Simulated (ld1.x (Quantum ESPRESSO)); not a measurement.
# Pseudopotential generation for Ni: ultrasoft, LDA (PW92)

Aim: build the potential from the settings below, then test how well it stands in for the atom: other configurations, scattering, ghost states and the plane-wave cutoff that it needs.

Program: ld1.x (Quantum ESPRESSO) 7.5. Reference atom: LDA (PW92), scalar-relativistic, spherical and spin-unpolarised. All values are calculated.

## (1) The design

Typed settings, in words:

```json
{
 "element": "nickel (Ni, Z = 28)",
 "type": "ultrasoft",
 "frozen core": "[Ne]",
 "valence charge": "18",
 "reference configuration": "3s2 3p6 3d8 4s1.5 4p0 (charge +0.5)",
 "partial waves": "3s (bound): rcut 1.00, rcutus 1.15 bohr; 4s (bound): rcut 1.00, rcutus 1.15 bohr; 3p (bound): rcut 1.40, rcutus 1.55 bohr; 4p (bound, empty): rcut 1.40, rcutus 1.55 bohr; 3d (bound): rcut 1.25, rcutus 1.60 bohr; 3d channel at -0.35 Ry: rcut 1.25, rcutus 1.60 bohr",
 "local potential": "all-electron potential smoothed inside 1.30 bohr (lloc = -1)",
 "core correction": "not asked for",
 "augmentation charge": "PSQ, radius 0.90 bohr"
}
```

An earlier all-electron run gives the scale for the radii.

All-electron outer shells of the reference configuration (LDA (PW92), scalar-relativistic, ld1.x):

```csv
shell,level (eV),outermost node (bohr),outermost maximum (bohr)
2s,-984.15,0.07,0.21
2p,-848.49,–,0.16
3s,-114.89,0.30,0.64
3p,-75.66,0.27,0.65
3d,-13.51,–,0.63
4s,-9.55,0.92,2.15
4p,-4.39,1.00,2.84
```

## (2) Generation

Contents of Ni.in:

```
 &input
   title='Ni', zed=28., rel=1, dft='PW', iswitch=3,
   config='[Ar] 3d8 4s1.5 4p0',
   nld=3, rlderiv=1.75, eminld=-10.0, emaxld=5.0, deld=0.04
 /
 &inputp
   pseudotype=3, tm=.true., lloc=-1, rcloc=1.30,
   nlcc=.false.,
   which_augfun='PSQ', rmatch_augfun=0.90,
   file_pseudopw='Ni.UPF', file_wfcaegen='ae.wfc', file_wfcncgen='nc.wfc', file_beta='beta', file_chi='chi', file_wfcusgen='us.wfc'
 /
6
3S  1  0   2.00   0.00  1.00  1.15  0.0
4S  2  0   1.50   0.00  1.00  1.15  0.0
3P  2  1   6.00   0.00  1.40  1.55  0.0
4P  3  1   0.00   0.00  1.40  1.55  0.0
3D  3  2   8.00   0.00  1.25  1.60  0.0
3D  3  2   0.00  -0.35  1.25  1.60  0.0
 &test
   configts(1)='3s2 3p6 3d8 4s1.5 4p0'
 /
```

Command:

```bash
$ ld1.x < Ni.in > Ni.out
```

Output in Ni.out (without the banner and most projector matrices):

```text
     Program LD1 v.7.5
     --------------------------- All-electron run ----------------------------

     Ni
     scalar relativistic calculation

     atomic number is 28.00
     dft =PW   lsd =0 sic =0 latt =0  beta=0.20 tr2=1.0E-14
     Exchange-correlation= PW
                           (   1   4   0   0   0   0   0)
     mesh =1195 r(mesh) =  98.77016 a.u. xmin = -7.00 dx = 0.01250
     1 Ry =  13.60569312 eV, c = 137.03599908

     n l     nl                  e(Ry)          e(Ha)          e(eV)
     1 0     1S 1( 2.00)      -602.6538      -301.3269     -8199.5229
     2 0     2S 1( 2.00)       -72.3338       -36.1669      -984.1520
     2 1     2P 1( 6.00)       -62.3625       -31.1812      -848.4846
     3 0     3S 1( 2.00)        -8.4444        -4.2222      -114.8923
     3 1     3P 1( 6.00)        -5.5607        -2.7803       -75.6566
     3 2     3D 1( 8.00)        -0.9927        -0.4963       -13.5064
     4 0     4S 1( 1.50)        -0.7020        -0.3510        -9.5513
     4 1     4P 1( 0.00)        -0.3230        -0.1615        -4.3940

     final scf error:  1.2E-15 reached in  26 iterations

     Etot =   -3035.837561 Ry,   -1517.918780 Ha,  -41304.674223 eV

     Ekin =    3076.682685 Ry,    1538.341343 Ha,   41860.400450 eV
     Encl =   -7283.028486 Ry,   -3641.514243 Ha,  -99090.650584 eV
     Eh   =    1291.714537 Ry,     645.857268 Ha,   17574.671588 eV
     Exc  =    -121.206297 Ry,     -60.603148 Ha,   -1649.095677 eV

     normalization and overlap integrals

     s(1S/1S) =  1.000000  <r> =   0.0542  <r2> =    0.0039  r(max) =   0.0353
     s(2S/2S) =  1.000000  <r> =   0.2454  <r2> =    0.0711  r(max) =   0.2055
     s(2P/2P) =  1.000000  <r> =   0.2155  <r2> =    0.0570  r(max) =   0.1641
     s(3S/3S) =  1.000000  <r> =   0.7416  <r2> =    0.6360  r(max) =   0.6410
     s(3P/3P) =  1.000000  <r> =   0.7796  <r2> =    0.7187  r(max) =   0.6491
     s(3D/3D) =  1.000000  <r> =   1.0017  <r2> =    1.3493  r(max) =   0.6252
     s(4S/4S) =  1.000000  <r> =   2.6373  <r2> =    8.0398  r(max) =   2.1550
     s(4P/4P) =  1.000000  <r> =   3.5594  <r2> =   14.8723  r(max) =   2.8371

     ------------------------ End of All-electron run ------------------------

     --------------------- Generating US pseudopotential ---------------------

      Generating local potential from pseudized AE potential:
      Matching radius rcloc =   1.3000

      Local pseudo, rcloc= 1.307 Estimated cut-off energy=    14.32 Ry
      Wfc-us  3S rcutus= 1.153  Estimated cut-off energy=    40.02 Ry
      Wfc-us  4S rcutus= 1.153  Estimated cut-off energy=    80.31 Ry
      Wfc-us  3P rcutus= 1.557  Estimated cut-off energy=    35.75 Ry
      Wfc-us  4P rcutus= 1.557  Estimated cut-off energy=    67.98 Ry
      Wfc-us  3D rcutus= 1.596  Estimated cut-off energy=    45.93 Ry
      Wfc-us  3D rcutus= 1.596  Estimated cut-off energy=    58.98 Ry

     Q pseudized with Bessel functions
     Expected ecutrho=     463.0336 due to l1=  2   l2=  2

     ------------------- End of pseudopotential generation -------------------

     [... the all-electron block is printed once more ...]


     Computing logarithmic derivative in   1.75341
     Computing logarithmic derivative in   1.75341
     Computing the partial wave expansion
     R is outside the sphere for l=    0 j= 0.00
     R is outside the sphere for l=    0 j= 0.00
     R is outside the sphere for l=    1 j= 0.00
     R is outside the sphere for l=    1 j= 0.00
     R is outside the sphere for l=    2 j= 0.00
     R is outside the sphere for l=    2 j= 0.00

     ---------------------- Testing the pseudopotential ----------------------

     Ni
     scalar relativistic calculation

     atomic number is 28.00   valence charge is 18.00
     dft =PW   lsd =0 sic =0 latt =0  beta=0.20 tr2=1.0E-14
     mesh =1195 r(mesh) =  98.77016 xmin = -7.00 dx = 0.01250

     n l     nl             e AE (Ry)        e PS (Ry)    De AE-PS (Ry)
     1 0     3S   1( 2.00)       -8.44443       -8.44450        0.00007
     2 1     3P   1( 6.00)       -5.56066       -5.56075        0.00009
     3 2     3D   1( 8.00)       -0.99270       -0.99273        0.00003
     2 0     4S   1( 1.50)       -0.70201       -0.70202        0.00001
     3 1     4P   1( 0.00)       -0.32295       -0.32294       -0.00002

     eps = 4.1E-15  iter = 11

     Etot =   -3035.837561 Ry,   -1517.918780 Ha,  -41304.674223 eV
     Etotps =  -338.921526 Ry,    -169.460763 Ha,   -4611.262275 eV

     Ekin =      57.214037 Ry,      28.607018 Ha,     778.436623 eV
     Encl =    -701.664832 Ry,    -350.832416 Ha,   -9546.636383 eV
     Ehrt =     289.838705 Ry,     144.919352 Ha,    3943.456472 eV
     Ecxc =     -32.135616 Ry,     -16.067808 Ha,    -437.227327 eV
     Epseu=      47.826181 Ry,      23.913090 Ha,     650.708339 eV

     ---------------------- End of pseudopotential test ----------------------
```

It took 4.6 s on 1 thread of Intel Xeon Platinum 8488C, shared host. (Generation and the later configuration tests together.)

Partial waves on a coarse radial grid (AE all-electron, PS pseudo):

| r (bohr) | 3d AE | 3d PS |
| --- | --- | --- |
| 0.080 | 0.0569 | 0.0012 |
| 0.160 | 0.2462 | 0.0090 |
| 0.240 | 0.4783 | 0.0292 |
| 0.320 | 0.6830 | 0.0656 |
| 0.400 | 0.8330 | 0.1196 |
| 0.480 | 0.9264 | 0.1897 |
| 0.560 | 0.9722 | 0.2721 |
| 0.640 | 0.9821 | 0.3610 |
| 0.720 | 0.9671 | 0.4495 |
| 0.800 | 0.9361 | 0.5304 |
| 0.880 | 0.8954 | 0.5975 |
| 0.960 | 0.8494 | 0.6462 |
| 1.040 | 0.8011 | 0.6742 |
| 1.120 | 0.7524 | 0.6815 |
| 1.200 | 0.7046 | 0.6706 |
| 1.280 | 0.6584 | 0.6453 |
| 1.360 | 0.6143 | 0.6109 |
| 1.440 | 0.5725 | 0.5722 |
| 1.520 | 0.5331 | 0.5332 |
| 1.600 | 0.4962 | 0.4962 |
| 1.680 | 0.4616 | 0.4616 |
| 1.760 | 0.4294 | 0.4294 |
| 1.840 | 0.3993 | 0.3993 |
| 1.920 | 0.3713 | 0.3713 |
| 2.000 | 0.3452 | 0.3452 |
| 2.080 | 0.3209 | 0.3209 |

(Continued in part 2 of 2.)
